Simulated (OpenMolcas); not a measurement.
# A workflow on C8H18O (SMILES CC(C)(C)OC(C)(C)C)

Aim: a single-point energy (HF/ANO-S-MB), then a single-point energy (CASSCF(2,2)/ANO-S-VDZ), then the energy (CASPT2(2,2)/ANO-S-VDZ) of C8H18O. 

The calculation is run with OpenMolcas 26.06.

## 1. The system as given

C8H18O: 27 atoms, total charge 0, spin state singlet. SMILES: `CC(C)(C)OC(C)(C)C`. The coordinates come from a GFN2-xTB relaxation. This is one conformer, not always the lowest.

Some bond lengths: C1–C2 1.537 Å, C2–C3 1.538 Å, C2–C4 1.532 Å, C2–O5 1.426 Å, O5–C6 1.426 Å, C6–C7 1.537 Å, C6–C8 1.538 Å, C6–C9 1.532 Å, C1–H10 1.087 Å, C1–H11 1.086 Å, C1–H12 1.086 Å, C3–H13 1.086 Å, C3–H14 1.087 Å, C3–H15 1.087 Å, C4–H16 1.087 Å, C4–H17 1.087 Å. Some angles: C1–C2–C3 108.4°, C1–C2–C4 108.6°, C1–C2–O5 102.4°, C3–C2–C4 109.9°, C3–C2–O5 111.9°, C4–C2–O5 115.1°, C2–O5–C6 126.5°, O5–C6–C7 102.4°, O5–C6–C8 111.9°, O5–C6–C9 115.2°.

## 2. A single-point energy at HF/ANO-S-MB (run 1)

input.xyz

```xyz
27

C     -0.438050    -1.247720    -2.235330
C     -0.156500    -1.035370    -0.739380
C      1.038330    -1.917430    -0.339080
C     -1.399400    -1.449060     0.054810
O      0.164490     0.353010    -0.682770
C      0.217170     1.164530     0.488460
C      0.976310     2.406610    -0.005050
C     -1.184620     1.601800     0.947280
C      0.985800     0.559350     1.666940
H     -1.266730    -0.617190    -2.545560
H     -0.684160    -2.286070    -2.438110
H      0.438150    -0.967150    -2.812760
H      1.157730    -1.976520     0.738220
H      0.890940    -2.925100    -0.719790
H      1.949830    -1.512870    -0.772240
H     -2.249110    -0.829850    -0.220050
H     -1.236990    -1.375980     1.126640
H     -1.636640    -2.484520    -0.178380
H      0.437240     2.855290    -0.834630
H      1.963030     2.117390    -0.356730
H      1.080640     3.137190     0.792110
H     -1.784720     1.866520     0.080280
H     -1.693780     0.819260     1.501380
H     -1.101480     2.474000     1.591060
H      1.978480     0.246460     1.353560
H      0.463480    -0.291020     2.096560
H      1.090560     1.314440     2.442560
```

step1.input

```
* C8H18O Hartree-Fock

&GATEWAY
  Coord=input.xyz
  Basis=ANO-S-MB
  Group=NoSym

&SEWARD

&SCF
  PrOrbitals=1 1
```

Launch:

```bash
$ export MOLCAS_MEM=1860
$ pymolcas step1.input > step1.log
```

Log:

```text
--- Start Module: gateway ---
[...]
--- Stop Module: gateway /rc=_RC_ALL_IS_WELL_ ---
--- Start Module: seward ---
[...]
      Basis functions           63
--- Stop Module: seward /rc=_RC_ALL_IS_WELL_ ---
[...]
--- Start Module: scf ---
[...]
       Convergence after  10 Iterations
[...]
::    Total SCF energy                               -387.5175145640
[...]
      Total spin, S                                     0.0000000000
[...]
      Total electronic charge=   74.000000
      Total            charge=   -0.000000
[...]
      Dipole Moment (debye):
      Origin of the operator (angstrom)=    0.0222    0.0476   -0.0923
                   X= -2.1186E-01               Y= -4.5618E-01               Z=  8.8068E-01           Total=  1.0142E+00
      Quadrupole Moment (debye*angstrom):
[...]
--- Stop Module: scf /rc=_RC_ALL_IS_WELL_ ---
[...]
```

Run time: 9.6 s. Hardware: 1 thread of Arm Neoverse V2, shared host; peak memory 0.4 GiB.

## 3. The energy at CASSCF(2,2)/ANO-S-VDZ (RICD fitting) (run 2)

input.xyz is that of step 2.

step2.inp

```
* C8H18O CASSCF
>>> EXPORT MOLCAS_PRINT=2
&GATEWAY
COORD = input.xyz
BASIS = ANO-S-MB
GROUP = NoSym
&SEWARD
&RASSCF
FILEORB = $CurrDir/step1.ScfOrb
SPIN = 1
NACTEL = 2 0 0
INACTIVE = 36
RAS2 = 2
ORBLISTING = Nothing
>>> COPY $Project.RunFile RUNFIL1
>>> COPY $Project.RasOrb INPORB
&GATEWAY
COORD = input.xyz
BASIS = ANO-S-VDZ
GROUP = NoSym
RICD
&SEWARD
>>> COPY $Project.RunFile RUNFIL2
&EXPBAS
&RASSCF
FILEORB = $Project.ExpOrb
SPIN = 1
NACTEL = 2 0 0
INACTIVE = 36
RAS2 = 2
ORBLISTING = Nothing
```

Launch:

```bash
$ export MOLCAS_MEM=1860
$ pymolcas step2.inp > step2.log
```

Log:

```text
--- Start Module: gateway ---
[...]
--- Stop Module: gateway /rc=_RC_ALL_IS_WELL_ ---
[...]
      Basis functions           63
[...]
      Number of active orbitals                  2
[...]
      Spin quantum number                      0.0
[...]
      Active orbitals                            2
[...]
      Number of CSFs                             3
[...]
      Number of root(s) required                 1
[...]
      Convergence after 49 iterations
[...]
      printout of CI-coefficients larger than  0.05 for root  1
      energy=    -387.536558
      conf/sym  11     Coeff  Weight
             1  20   0.99421 0.98845
             3  02  -0.10749 0.01155
      Natural orbitals and occupation numbers for root  1
      sym 1:   1.976891   0.023109
      ************************************************************************************************************************
      *                                                    Final results                                                     *
[...]
::    RASSCF root number  1 Total energy:   -387.53655776
[...]
      Basis functions          117
[...]
--- Start Module: expbas ---
[...]
--- Stop Module: expbas /rc=_RC_ALL_IS_WELL_ ---
--- Start Module: rasscf ---
[...]
      Convergence after 12 iterations
[...]
      Natural orbitals and occupation numbers for root  1
      sym 1:   1.976385   0.023615
      ************************************************************************************************************************
      *                                                    Final results                                                     *
[...]
::    RASSCF root number  1 Total energy:   -388.17443359
[...]
      Total electronic charge=   74.000000
      Total            charge=   -0.000000
[...]
      Dipole Moment (debye):
      Origin of the operator (angstrom)=    0.0222    0.0476   -0.0923
                   X= -3.7972E-01               Y= -8.9586E-01               Z=  1.3926E+00           Total=  1.6989E+00
      Quadrupole Moment (debye*angstrom):
[...]
--- Stop Module: rasscf /rc=_RC_ALL_IS_WELL_ ---
[...]
```

Wall time 21 s (1 thread of Arm Neoverse V2, shared host); peak memory 0.4 GiB.

## 4. A single-point energy at CASPT2(2,2)/ANO-S-VDZ (RICD fitting, ipea shift 0.25 Eh, pt2 variant SS) (run 3)

input.xyz is that of step 3.

step3.inp

```
&GATEWAY
 Coord=input.xyz
 Basis=ANO-S-VDZ
 Group=NoSym
 RICD

&SEWARD

&RASSCF
 FileOrb=$CurrDir/step2.RasOrb
 Spin=1
 Nactel=2 0 0
 Inactive=36
 Ras2=2
 OrbListing=Nothing

&CASPT2
 Imaginary=0.2
```

Launch:

```bash
$ export MOLCAS_MEM=1860
$ pymolcas step3.inp > step3.log
```

Log:

```text
--- Start Module: gateway ---
[...]
--- Stop Module: gateway /rc=_RC_ALL_IS_WELL_ ---
[...]
      Basis functions          117
[...]
--- Start Module: rasscf ---
[...]
      Number of active orbitals                  2
[...]
      Spin quantum number                      0.0
[...]
      Active orbitals                            2
[...]
      Number of CSFs                             3
[...]
      Number of root(s) required                 1
[...]
      Convergence after  4 iterations
[...]
      printout of CI-coefficients larger than  0.05 for root  1
      energy=    -388.174434
      conf/sym  11     Coeff  Weight
             1  20   0.99408 0.98819
             3  02  -0.10866 0.01181
      Natural orbitals and occupation numbers for root  1
      sym 1:   1.976386   0.023614
      ************************************************************************************************************************
      *                                                    Final results                                                     *
[...]
::    RASSCF root number  1 Total energy:   -388.17443359
[...]
      Total electronic charge=   74.000000
      Total            charge=   -0.000000
[...]
      Dipole Moment (debye):
      Origin of the operator (angstrom)=    0.0222    0.0476   -0.0923
                   X= -3.7976E-01               Y= -8.9605E-01               Z=  1.3926E+00           Total=  1.6989E+00
      Quadrupole Moment (debye*angstrom):
[...]
--- Stop Module: rasscf /rc=_RC_ALL_IS_WELL_ ---
[...]
--- Start Module: caspt2 ---
[...]
      E2 (Variational):          -0.7799294242
      Total energy:            -388.9543630191
[...]
      Reference weight:           0.77177
[...]
::    CASPT2 Root  1     Total energy:   -388.95436302
[...]
--- Stop Module: caspt2 /rc=_RC_ALL_IS_WELL_ ---
[...]
```

It took 9 s on 1 thread of Arm Neoverse V2, shared host; peak memory 0.082 GiB.

## 5. Results

| quantity | value |
| --- | --- |
| run 1, HF/ANO-S-MB: total energy | -387.51751 Eh |
| run 1, HF/ANO-S-MB: dipole moment | 1.01 D |
| run 1, HF/ANO-S-MB: HOMO energy | -12.77 eV |
| run 1, HF/ANO-S-MB: LUMO energy | 8.49 eV |
| run 1, HF/ANO-S-MB: HOMO–LUMO gap | 21.26 eV |
| run 2, CASSCF(2,2)/ANO-S-VDZ: total energy | -388.17443 Eh |
| run 2, CASSCF(2,2)/ANO-S-VDZ: dipole moment (CASSCF density) | 1.70 D |
| run 3, CASPT2(2,2)/ANO-S-VDZ: total energy | -388.95436 Eh |
| run 3, CASPT2(2,2)/ANO-S-VDZ: dipole moment (CASSCF density) | 1.70 D |
